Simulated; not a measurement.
**YIr2: a trial structure relaxed**

Aim: relax YIr2 from this start, AlB2 type (P6/mmm, No. 191), and see where it ends.

Program: an electronic-structure code. Level of theory: DFT PBE, scalar-relativistic, plane waves, PAW. These are calculated values, not measurements.

### Step 1. Starting point

It takes space group P6/mmm (No. 191, hexagonal). The conventional cell has a = 3.807 Å, b = 3.807 Å, c = 4.111 Å, α = 90.00°, β = 90.00°, γ = 120.00°. Y (site symmetry 6/mmm) is surrounded by 12 Ir at 3.01 Å. Ir (site symmetry -6m2) is surrounded by 3 Ir at 2.20 Å.

As a file:

```xyz
3
Lattice="3.8074 0.0000 0.0000 -1.9037 3.2973 0.0000 0.0000 0.0000 4.1109" Properties=species:S:1:pos:R:3 pbc="T T T"
Y     0.0000    0.0000    0.0000
Ir    0.0000    2.1982    2.0555
Ir    1.9037    1.0991    2.0555
```

This is candidate A: AlB2 type (P6/mmm, No. 191).

### Step 2. A first look at the start (candidate A)

Input file input.yaml:

```yaml
crystal:
  lattice:
    - [3.8073543526, 0.0, 0.0]
    - [-1.9036771763, 3.2972655906, 0.0]
    - [0.0, 0.0, 4.1109307794]
  atoms:
    - { symbol: "Y", position: [0.0, 0.0, 0.0] }
    - { symbol: Ir, position: [0.3333333333, 0.6666666667, 0.5] }
    - { symbol: Ir, position: [0.6666666667, 0.3333333333, 0.5] }
basis:
  ecutwfc: 420
kpoints:
  mp_grid: { grid: [6, 6, 4] }
hamiltonian:
  xc: pbe
scf:
  occupations: { method: gaussian, width: 0.1 }
  lower_state_search: "off"
output:
  forces: true
  stress: true
  eigenvalues: true
```

Launch:

```
> dft run input.yaml --threads 1 --pin off --max-ram 2560MiB --backend cpu --events-out ev --progress --plain --runs-dir out
```

Standard output, cut to the lines that bear on the results:

```text
Warning: RAYON_NUM_THREADS=1 ignored (pool sized by the plan → 1); use --threads N
[...]
Pseudopotentials: kind: paw
Pseudopotential: Y, paw, valence charge 11, recommended cutoff 420 eV (normal), Y.paw
Pseudopotential: Ir, paw, valence charge 17, recommended cutoff 420 eV (normal), Ir.paw
Functional definition: PBE
[...]
Crystal: 3 atoms, lattice volume = 51.608 Å³
Basis set: ecut = 420 eV, 1009 PW (Γ), exchange–correlation on 54×54×60 points (8 copies of the dense FFT grid, shifted against one another)
Bands: 27, of which v1, the nominal top of the filled ones, is band 23 counted from 1 (22 counted from 0)
Symmetry: 24 space group operations
Space group: P6/mmm (ITA 191), of the structure as read, at distance tolerance 3.7e-5 Å
k-points: 21 of 144
[...]
SCF iter   1: F=—  HF=-27717.857944 eV  |F-HF|=—  |Δ(HF+E_count)|=         —  Δρ=1.02e-2  dr2=1.05e-1  ethr=1.77e-3  ⟨swp⟩=5.2  Hψ=2134  notcnv=0
[...]
SCF iter   7: F=-27717.834165 eV  HF=-27717.834165 eV  |F-HF|=2.58e-9  |Δ(HF+E_count)|=   4.82e-8  Δρ=5.69e-6  dr2=2.22e-8  ethr=2.22e-10  ⟨swp⟩=5.9  Hψ=2209  notcnv=0
[...]
SCF converged after 7 iterations
Free energy (F): -27717.834165 eV
[...]
E sigma→0 (E₀):  -27717.825249 eV
Entropy (-TS):   -0.017832 eV (-5.944 meV/atom)
Fermi energy:    20.322440 eV
[...]
--- Forces (eV/Å), atoms counted from 1 ---
  atom   1  Y     -0.00000000     0.00000000     0.00000000
  atom   2  Ir     0.00000000    -0.00000000     0.00000000
  atom   3  Ir    -0.00000000     0.00000000     0.00000000
[...]
--- Stress (GPa, compression-positive) ---
       95.132664       0.000000       0.000000
        0.000000      95.132664       0.000000
        0.000000       0.000000      20.362526
  P = ⅓ Tr σ = 70.2093 GPa (702.093 kbar)
--- Band table (eV; the first three rows and the last of 21) ---
  k-point 0: bands = ["-72.5322", "-72.0669", "-30.4678", "-30.4678", "-29.3190", "-28.7803", "-28.5340", "-28.5340", "-21.6639", "-1.7156", "-1.6702", "-1.6702", "11.1666", "13.9431", "15.1842", "15.1842", "16.3611", "16.3611", "16.6953", "16.6953", "18.6393", "18.6393", "19.0593", [...]
[...]
```

Wall time 0.95 s (1 thread of Intel Xeon 6975P-C (Granite Rapids), shared host); peak memory 0.35 GiB.

Read-out: pressure 70.2 GPa, largest force 0.00 eV/Å, gap on this mesh none (metal). With stress or forces this large, a rough relaxation on a coarse mesh goes ahead of the careful one.

### Step 3. Rough relaxation on the coarse mesh (candidate A)

input.yaml, as its differences from that of step 2:

```diff
@@ -22 +22,6 @@
   eigenvalues: true
+relax:
+  adjacent_minimum: "off"
+  f_tol: 0.04
+  max_steps: 70
+  cell: { stress_tol: 0.4 }
```

Launch:

```
> dft run input.yaml --threads 1 --pin off --max-ram 2560MiB --backend cpu --events-out ev --progress --plain --runs-dir out
```

Standard output:

```text
Warning: RAYON_NUM_THREADS=1 ignored (pool sized by the plan → 1); use --threads N
Engine: dft, x86_64-unknown-linux-gnu
Pseudopotentials: kind: paw
Pseudopotential: Y, paw, valence charge 11, recommended cutoff 420 eV (normal), Y.paw
Pseudopotential: Ir, paw, valence charge 17, recommended cutoff 420 eV (normal), Ir.paw
Functional definition: PBE
  parameter kappa = 0.804
  parameter beta = 0.06672455060314922
  exchange = pbe_x(kappa = kappa, mu = beta*pi^2/3)
  correlation = pbe_c(beta = beta)
Crystal: 3 atoms, lattice volume = 51.608 Å³
Basis set: ecut = 420 eV, 1009 PW (Γ), exchange–correlation on 54×54×60 points (8 copies of the dense FFT grid, shifted against one another)
Bands: 27, of which v1, the nominal top of the filled ones, is band 23 counted from 1 (22 counted from 0)
Symmetry: 24 space group operations
Space group: P6/mmm (ITA 191), of the structure as read, at distance tolerance 3.7e-5 Å
k-points: 21 of 144
Non-local potential: Y, projectors of the file, l = 0: 3, l = 1: 2, l = 2: 2, l = 3: 1
Non-local potential: Ir, projectors of the file, l = 0: 3, l = 1: 2, l = 2: 2, l = 3: 1
PAW form: soft (Blöchl's): semilocal exchange-correlation on the pseudo side does not see the compensation charge
PAW one-centre angular grid: Y, 590 points (default); XC on 64 Gauss nodes
PAW one-centre angular grid: Ir, 590 points (default); XC on 64 Gauss nodes
Initial density: superposition of atomic densities (neutral atoms: chi_scale 0, normalization atom), corrected by the library's trained network
Initial wavefunctions: pseudopotential atomic-orbital guess
Functional: x = pbe(κ = 0.804, μ = 0.2195149727645171), c = pbe(β = 0.06672455060314922)
SCF iter   1: F=—  HF=-27717.857944 eV  |F-HF|=—  |Δ(HF+E_count)|=         —  Δρ=1.02e-2  dr2=1.05e-1  ethr=1.77e-3  ⟨swp⟩=5.2  Hψ=2134  notcnv=0
preconditioner: auto → Kerker (q_TF=auto, 2.667 Å⁻¹)  [metal: Δε(μ)=0.030 eV  Ē_g=10.470 eV  σ=0.100 eV  W_gap=0.17  n_scr=20 (ndim 8)  ℏωp=26.9 eV  f_vac=0.000  D(μ)=3.57/eV (n_scr^D=28)]
SCF iter   2: F=—  HF=-27717.840485 eV  |F-HF|=—  |Δ(HF+E_count)|=   1.75e-2  Δρ=5.32e-3  dr2=1.73e-2  ethr=2.34e-4  ⟨swp⟩=1.0  Hψ=735  notcnv=0
SCF iter   3: F=—  HF=-27717.835590 eV  |F-HF|=—  |Δ(HF+E_count)|=   4.89e-3  Δρ=2.13e-3  dr2=4.13e-3  ethr=3.85e-5  ⟨swp⟩=1.3  Hψ=570  notcnv=0
SCF iter   4: F=—  HF=-27717.834234 eV  |F-HF|=—  |Δ(HF+E_count)|=   1.36e-3  Δρ=5.39e-4  dr2=2.25e-4  ethr=9.18e-6  ⟨swp⟩=2.0  Hψ=778  notcnv=0
SCF iter   5: F=—  HF=-27717.834164 eV  |F-HF|=—  |Δ(HF+E_count)|=   6.95e-5  Δρ=9.80e-5  dr2=4.38e-6  ethr=4.99e-7  ⟨swp⟩=2.0  Hψ=808  notcnv=0
SCF iter   6: F=—  HF=-27717.834165 eV  |F-HF|=—  |Δ(HF+E_count)|=   7.02e-7  Δρ=2.44e-5  dr2=3.57e-7  ethr=9.73e-9  ⟨swp⟩=2.0  Hψ=831  notcnv=0
SCF iter   7: F=-27717.834165 eV  HF=-27717.834165 eV  |F-HF|=2.56e-9  |Δ(HF+E_count)|=   4.83e-8  Δρ=5.69e-6  dr2=2.22e-8  ethr=2.22e-10  ⟨swp⟩=5.9  Hψ=2211  notcnv=0
SCF 1 converged in 7 iterations: F = -27717.834165 eV  dr2 = 2.22e-8
relax step   1: F+E_penalty+E_count = -27717.83416481 eV  Δ(F+E_penalty+E_count) = +0.000e0 eV  max|allowed force component| = 2.128e-16 eV/Å  Δτ_max = 0.0000 Å  P = +70.209 GPa  Ω = 51.608 Å³  (7 SCF iters, dr2 threshold 1.00e-7 eV, accepted)
Crystal: 3 atoms, lattice volume = 57.420 Å³
Basis set: ecut = 420 eV, 1129 PW (Γ), exchange–correlation on 54×54×60 points (8 copies of the dense FFT grid, shifted against one another)
Initial density: handed on by an earlier stage of this run
Initial wavefunctions: those handed on with the density
iter 1 solved again at ethr=5.94e-4 eV; its pass at ethr=3.10e-3 eV (dr2=2.67e-1 eV) is discarded
SCF iter   1: F=—  HF=-27720.050525 eV  |F-HF|=—  |Δ(HF+E_count)|=         —  Δρ=1.40e-2  dr2=2.68e-1  ethr=5.94e-4  ⟨swp⟩=1.0  Hψ=2874  notcnv=0
preconditioner: auto → Kerker (q_TF=auto, 2.620 Å⁻¹)  [metal: Δε(μ)=0.059 eV  Ē_g=9.902 eV  σ=0.100 eV  W_gap=0.30  n_scr=20 (ndim 8)  ℏωp=25.5 eV  f_vac=0.000  D(μ)=2.81/eV (n_scr^D=20)]
SCF iter   2: F=—  HF=-27720.018354 eV  |F-HF|=—  |Δ(HF+E_count)|=   3.22e-2  Δρ=7.46e-3  dr2=8.62e-2  ethr=5.94e-4  ⟨swp⟩=1.1  Hψ=571  notcnv=0
SCF iter   3: F=—  HF=-27720.002051 eV  |F-HF|=—  |Δ(HF+E_count)|=   1.63e-2  Δρ=1.34e-3  dr2=1.32e-3  ethr=1.92e-4  ⟨swp⟩=2.0  Hψ=721  notcnv=0
SCF iter   4: F=—  HF=-27720.001643 eV  |F-HF|=—  |Δ(HF+E_count)|=   4.08e-4  Δρ=3.59e-4  dr2=1.28e-4  ethr=2.94e-6  ⟨swp⟩=2.2  Hψ=882  notcnv=0
SCF iter   5: F=—  HF=-27720.001630 eV  |F-HF|=—  |Δ(HF+E_count)|=   1.31e-5  Δρ=1.42e-4  dr2=2.40e-5  ethr=2.84e-7  ⟨swp⟩=2.0  Hψ=825  notcnv=0
SCF iter   6: F=—  HF=-27720.001627 eV  |F-HF|=—  |Δ(HF+E_count)|=   3.34e-6  Δρ=2.40e-5  dr2=6.28e-7  ethr=5.34e-8  ⟨swp⟩=2.0  Hψ=657  notcnv=0
SCF iter   7: F=-27720.001627 eV  HF=-27720.001627 eV  |F-HF|=1.01e-8  |Δ(HF+E_count)|=   5.51e-8  Δρ=5.26e-6  dr2=2.69e-8  ethr=6.67e-10  ⟨swp⟩=4.8  Hψ=1998  notcnv=0
the search or the solves at the SCF's close seem to have found levels that the self-consistency loop had missed (the run counts 1). By its estimate they hold under 1e-12 electrons; where the run keeps them, the occupations were computed again with them
SCF 2 converged in 7 iterations: F = -27720.001627 eV  dr2 = 2.69e-8
relax step   2: F+E_penalty+E_count = -27720.00162650 eV  Δ(F+E_penalty+E_count) = -2.167e0 eV  max|allowed force component| = 1.249e-16 eV/Å  Δτ_max = 0.0000 Å  P = +28.400 GPa  Ω = 57.420 Å³  energy of the carried Pulay correction = -2.027e-3 eV  (7 SCF iters, dr2 threshold 3.00e-7 eV, accepted)
Crystal: 3 atoms, lattice volume = 60.172 Å³
Basis set: ecut = 420 eV, 1147 PW (Γ), exchange–correlation on 54×54×60 points (8 copies of the dense FFT grid, shifted against one another)
iter 1 solved again at ethr=6.65e-5 eV; its pass at ethr=3.10e-3 eV (dr2=2.99e-2 eV) is discarded
SCF iter   1: F=—  HF=-27720.830890 eV  |F-HF|=—  |Δ(HF+E_count)|=         —  Δρ=6.87e-3  dr2=3.08e-2  ethr=6.65e-5  ⟨swp⟩=1.2  Hψ=3042  notcnv=0
preconditioner: auto → Kerker (q_TF=auto, 2.599 Å⁻¹)  [metal: Δε(μ)=0.005 eV  Ē_g=9.489 eV  σ=0.100 eV  W_gap=0.03  n_scr=20 (ndim 8)  ℏωp=24.9 eV  f_vac=0.000  D(μ)=3.56/eV (n_scr^D=28)]
SCF iter   2: F=—  HF=-27720.828170 eV  |F-HF|=—  |Δ(HF+E_count)|=   2.72e-3  Δρ=3.83e-3  dr2=1.03e-2  ethr=6.65e-5  ⟨swp⟩=1.2  Hψ=572  notcnv=0
SCF iter   3: F=—  HF=-27720.826680 eV  |F-HF|=—  |Δ(HF+E_count)|=   1.49e-3  Δρ=6.05e-4  dr2=3.44e-4  ethr=2.30e-5  ⟨swp⟩=2.0  Hψ=727  notcnv=0
SCF iter   4: F=—  HF=-27720.826603 eV  |F-HF|=—  |Δ(HF+E_count)|=   7.64e-5  Δρ=1.40e-4  dr2=1.01e-5  ethr=7.64e-7  ⟨swp⟩=2.0  Hψ=804  notcnv=0
SCF iter   5: F=—  HF=-27720.826592 eV  |F-HF|=—  |Δ(HF+E_count)|=   1.13e-5  Δρ=2.82e-5  dr2=4.51e-7  ethr=2.24e-8  ⟨swp⟩=2.2  Hψ=828  notcnv=0
SCF iter   6: F=-27720.826592 eV  HF=-27720.826592 eV  |F-HF|=7.06e-10  |Δ(HF+E_count)|=   8.78e-8  Δρ=6.81e-6  dr2=2.55e-8  ethr=6.67e-10  ⟨swp⟩=5.0  Hψ=2106  notcnv=0
SCF 3 converged in 6 iterations: F = -27720.826592 eV  dr2 = 2.55e-8
relax step   3: F+E_penalty+E_count = -27720.82659193 eV  Δ(F+E_penalty+E_count) = -8.250e-1 eV  max|allowed force component| = 1.527e-16 eV/Å  Δτ_max = 0.0000 Å  P = +8.155 GPa  Ω = 60.172 Å³  energy of the carried Pulay correction = -3.023e-3 eV  (6 SCF iters, dr2 threshold 3.00e-7 eV, accepted)
[... 11 lines left out ...]
relax step   4: F+E_penalty+E_count = -27720.90287107 eV  Δ(F+E_penalty+E_count) = -7.628e-2 eV  max|allowed force component| = 1.295e-16 eV/Å  Δτ_max = 0.0000 Å  P = +1.793 GPa  Ω = 61.605 Å³  energy of the carried Pulay correction = -3.492e-3 eV  (6 SCF iters, dr2 threshold 3.00e-7 eV, accepted)
[... 12 lines left out ...]
relax step   5: F+E_penalty+E_count = -27720.90737430 eV  Δ(F+E_penalty+E_count) = -4.503e-3 eV  max|allowed force component| = 1.079e-16 eV/Å  Δτ_max = 0.0000 Å  P = -0.077 GPa  Ω = 62.060 Å³  energy of the carried Pulay correction = -3.639e-3 eV  (6 SCF iters, dr2 threshold 3.00e-7 eV, accepted)
[... 12 lines left out ...]
relax step   6: F+E_penalty+E_count = -27720.92432144 eV  Δ(F+E_penalty+E_count) = -1.695e-2 eV  max|allowed force component| = 1.419e-16 eV/Å  Δτ_max = 0.0000 Å  P = +0.522 GPa  Ω = 62.060 Å³  stress off target by 8.08e-1 GPa  SCF on the basis re-selected at this cell (its energy is not comparable with the rows above)  (6 SCF iters)
[... 13 lines left out ...]
relax step   7: F+E_penalty+E_count = -27720.92493280 eV  Δ(F+E_penalty+E_count) = -6.114e-4 eV  max|allowed force component| = 1.735e-16 eV/Å  Δτ_max = 0.0000 Å  P = -0.011 GPa  Ω = 62.161 Å³  energy of the carried Pulay correction = -4.012e-5 eV  (6 SCF iters, dr2 threshold 3.00e-7 eV, accepted)
iter 1 solved again at ethr=1.87e-7 eV; its pass at ethr=3.10e-3 eV (dr2=8.41e-5 eV) is discarded
SCF iter   1: F=—  HF=-27720.924954 eV  |F-HF|=—  |Δ(HF+E_count)|=         —  Δρ=2.21e-5  dr2=1.07e-8  ethr=1.87e-7  ⟨swp⟩=3.0  Hψ=3471  notcnv=0
eigensolver tolerance schedule: the retry pair's looser diagonalisation over-reported the residual by 7844.77 of it (diagonalisation noise at 0.90 of the residual, at the tolerance the schedule requests for it); recorded, not acted on — ethr = c·dr2/N_el stays at c = 1.0e-1
SCF iter   2: F=—  HF=-27720.924962 eV  |F-HF|=—  |Δ(HF+E_count)|=   8.16e-6  Δρ=1.12e-5  dr2=2.80e-9  ethr=2.38e-11  ⟨swp⟩=2.6  Hψ=1092  notcnv=0
iter 3 did not close the SCF: its close was put off for the readings that it lacked (scf_convergence_deferred on its scf_iter line)
SCF iter   3: F=-27720.924962 eV  HF=-27720.924962 eV  |F-HF|=2.42e-9  |Δ(HF+E_count)|=   3.66e-7  Δρ=9.86e-7  dr2=8.73e-11  ethr=6.22e-12  ⟨swp⟩=2.1  Hψ=764  notcnv=0
iter 4 did not close the SCF: its close was put off for the readings that it lacked (scf_convergence_deferred on its scf_iter line)
SCF iter   4: F=-27720.924962 eV  HF=-27720.924962 eV  |F-HF|=2.55e-11  |Δ(HF+E_count)|=   2.46e-9  Δρ=1.71e-7  dr2=1.24e-11  ethr=1.00e-12  ⟨swp⟩=1.0  Hψ=567  notcnv=0
iter 5 did not close the SCF: its close was put off for the readings that it lacked (scf_convergence_deferred on its scf_iter line)
SCF iter   5: F=-27720.924962 eV  HF=-27720.924962 eV  |F-HF|=2.18e-11  |Δ(HF+E_count)|=    0.00e0  Δρ=1.87e-8  dr2=2.81e-13  ethr=1.00e-12  ⟨swp⟩=1.0  Hψ=567  notcnv=0
iter 6 did not close the SCF: its close was put off for the readings that it lacked (scf_convergence_deferred on its scf_iter line)
SCF iter   6: F=-27720.924962 eV  HF=-27720.924962 eV  |F-HF|=0.00e0  |Δ(HF+E_count)|=  1.09e-11  Δρ=6.11e-9  dr2=3.39e-14  ethr=1.00e-12  ⟨swp⟩=1.0  Hψ=567  notcnv=0
SCF iter   7: F=-27720.924962 eV  HF=-27720.924962 eV  |F-HF|=2.18e-11  |Δ(HF+E_count)|=  1.82e-11  Δρ=1.48e-9  dr2=1.23e-15  ethr=1.00e-12  ⟨swp⟩=1.0  Hψ=1218  notcnv=0
SCF 8 converged in 7 iterations: F = -27720.924962 eV  dr2 = 1.23e-15
relax step   8: F+E_penalty+E_count = -27720.92496226 eV  Δ(F+E_penalty+E_count) = -2.946e-5 eV  max|allowed force component| = 1.735e-16 eV/Å  Δτ_max = 0.0000 Å  P = -0.012 GPa  Ω = 62.161 Å³  stress off target by 7.82e-2 GPa  SCF on the basis re-selected at this cell (its energy is not comparable with the rows above)  (7 SCF iters)
basis re-selected at this cell: Δ(F+E_penalty+E_count) = -2.946e-5 eV, ΔP = -0.001 GPa vs the last step (what re-selecting the basis moved, of the pressure what is left beyond the Pulay correction that the steps carried, after the strain that the cell walked since its last selection, with what the two solves' SCF thresholds leave and, on support functions, any second-order correction that the steps lacked; it is no measure of the basis error at this ecutwfc). This SCF's stress stands 7.82e-2 GPa from its target on what of the cell is left free (relax.cell.stress_tol is 4.00e-1 GPa) and its largest allowed force component is 1.73e-16 eV/Å (relax.f_tol is 4.00e-2 eV/Å): within both
SCF converged after 7 iterations
Free energy (F): -27720.924962 eV
Harris-Foulkes:  -27720.924962 eV  (|F-HF|=2.18e-11)
Internal energy: -27720.906009 eV  (E = F + TS)
E sigma→0 (E₀):  -27720.915486 eV
Entropy (-TS):   -0.018953 eV (-6.318 meV/atom)
Fermi energy:    15.853233 eV
--- Per-component energies (eV) ---
  E_band       = -514.828351
  E_kinetic    = 1547.013901
  E_local      = -4008.118214  (includes V_loc(G=0)·N_el)
  E_nonlocal   = 198.019706
  E_hartree    = 1532.015190
  E_xc         = -708.097646
  E_vxc        = -797.555944  (∫ρ·V_xc dr)
  E_paw        = -21272.801270  (= ΣΔE_a)
  E_vpaw       = -518.218314  (= ΣTr[D̂ρ^β])
  E_aug_tail   = 0.000134  (compensation charges beyond the density's cutoff)
  E_ewald      = -5008.937810
  E_smearing   = -0.018953  (= −TS)
  E_closure    = 0.000000  (closes the sum)
  Σ components = -27720.924962   (vs F -27720.924962, Δ=0.00e0)
--- Forces (eV/Å), atoms counted from 1 ---
  atom   1  Y      0.00000000     0.00000000     0.00000000
  atom   2  Ir    -0.00000000    -0.00000000     0.00000000
  atom   3  Ir    -0.00000000     0.00000000    -0.00000000
  max |Σ_I F_I| component: 4.63e-17 eV/Å
--- Stress (GPa, compression-positive) ---
        0.020812       0.000000       0.000000
        0.000000       0.020812       0.000000
        0.000000       0.000000      -0.078232
  P = ⅓ Tr σ = -0.0122 GPa (-0.122 kbar)
--- Band table (eV; the first three rows and the last of 21) ---
  k-point 0: bands = ["-75.9449", "-75.8279", "-33.2436", "-33.2436", "-32.6524", "-32.5394", "-32.5394", "-32.4817", "-26.3735", "-6.3562", "-6.3562", "-6.2699", "8.3380", "11.4989", "12.8092", "12.8092", "13.1267", "13.1267", "13.1542", "13.1542", "14.7330", "14.8854", "14.8854", "17.4889", "17.4889", "18.3383", "20.1606"]
  k-point 1: bands = ["-75.9449", "-75.8279", "-33.2434", "-33.2434", "-32.6555", "-32.5392", "-32.5392", "-32.4835", "-26.3684", "-6.3520", "-6.3512", "-6.3512", "8.9228", "11.9899", "12.3088", "12.3088", "12.7887", "12.7887", "13.2331", "13.2331", "15.1911", "15.1911", "15.2813", "17.0566", "18.6300", "18.6300", "19.4965"]
  k-point 2: bands = ["-75.9449", "-75.8278", "-33.2432", "-33.2432", "-32.6585", "-32.5391", "-32.5391", "-32.4853", "-26.3633", "-6.4321", "-6.3463", "-6.3463", "9.6076", "11.9645", "11.9645", "12.5078", "12.5078", "13.2636", "13.2636", "13.3078", "14.2865", "15.4045", "15.4045", "15.9789", "20.1290", "20.1290", "20.5988"]
  k-point 20: bands = ["-75.8865", "-75.8865", "-33.3253", "-32.8951", "-32.8951", "-32.5717", "-32.5717", "-32.4518", "-26.3618", "-6.3988", "-6.3988", "-6.3986", "10.6807", "11.4432", "11.5743", "11.5743", "13.2371", "13.2371", "14.3274", "14.3274", "15.2660", "15.2660", "16.3213", "17.0128", "17.0128", "17.3402", "18.1641"]
--- Relaxed structure (6 steps of the walk, 6 accepted, 2 SCFs on fresh bases) ---
  F+E_penalty+E_count = -27720.92496226 eV   max|allowed force component| = 1.735e-16 eV/Å   (the final SCF, on the basis selected at the relaxed cell)
  cell:  # Å, volume = 62.1608 Å³
    - [4.273547283043686, 6.630680557668424e-33, -3.774892396692419e-34]
    - [-2.136773641521843, 3.701000511389799, -9.767793905620989e-34]
    - [-4.075880494757862e-34, -1.45314000247889e-33, 3.930149990318951]
  atoms:
    - { symbol: Y, position: [2.3416967748953957e-35, -2.4824212787192816e-34, -8.236092143148846e-84] }
    - { symbol: Ir, position: [0.33333333333333326, 0.6666666666666665, 0.5] }
    - { symbol: Ir, position: [0.6666666666666666, 0.33333333333333326, 0.5] }
```

It took 8.7 s on 1 thread of Intel Xeon 6975P-C (Granite Rapids), shared host; peak memory 0.38 GiB.

Relaxation path:

```csv
step,E - E(step 1) (eV/cell),largest force component (eV/Å),pressure (GPa),volume (Å³)
1,0.0000,0.0000,70.21,51.61
2,-2.1675,0.0000,28.40,57.42
3,-2.9924,0.0000,8.15,60.17
4,-3.0687,0.0000,1.79,61.60
5,-3.0732,0.0000,-0.08,62.06
6,-3.0902,0.0000,0.52,62.06
7,-3.0908,0.0000,-0.01,62.16
8,-3.0908,0.0000,-0.01,62.16
```

Step 1 is the start. Steps 6, 8 each repeat the geometry before them on a plane-wave basis chosen anew, so the energy can jump there without any move.

|  | before | after | change |
| --- | --- | --- | --- |
| a (Å) | 3.807 | 4.274 | +12.2 % |
| b (Å) | 3.807 | 4.274 | +12.2 % |
| c (Å) | 4.111 | 3.930 | -4.4 % |
| volume (Å³/atom) | 17.20 | 20.72 | +20.4 % |
| shortest distance (Å) | 2.198 | 2.467 | +12.2 % |
| space group (0.01 Å) | P6/mmm | P6/mmm | same |

Forces and stress were held to the start's 24 operations: a distortion of lower symmetry was not tested.

(Continued in part 2 of 2.)
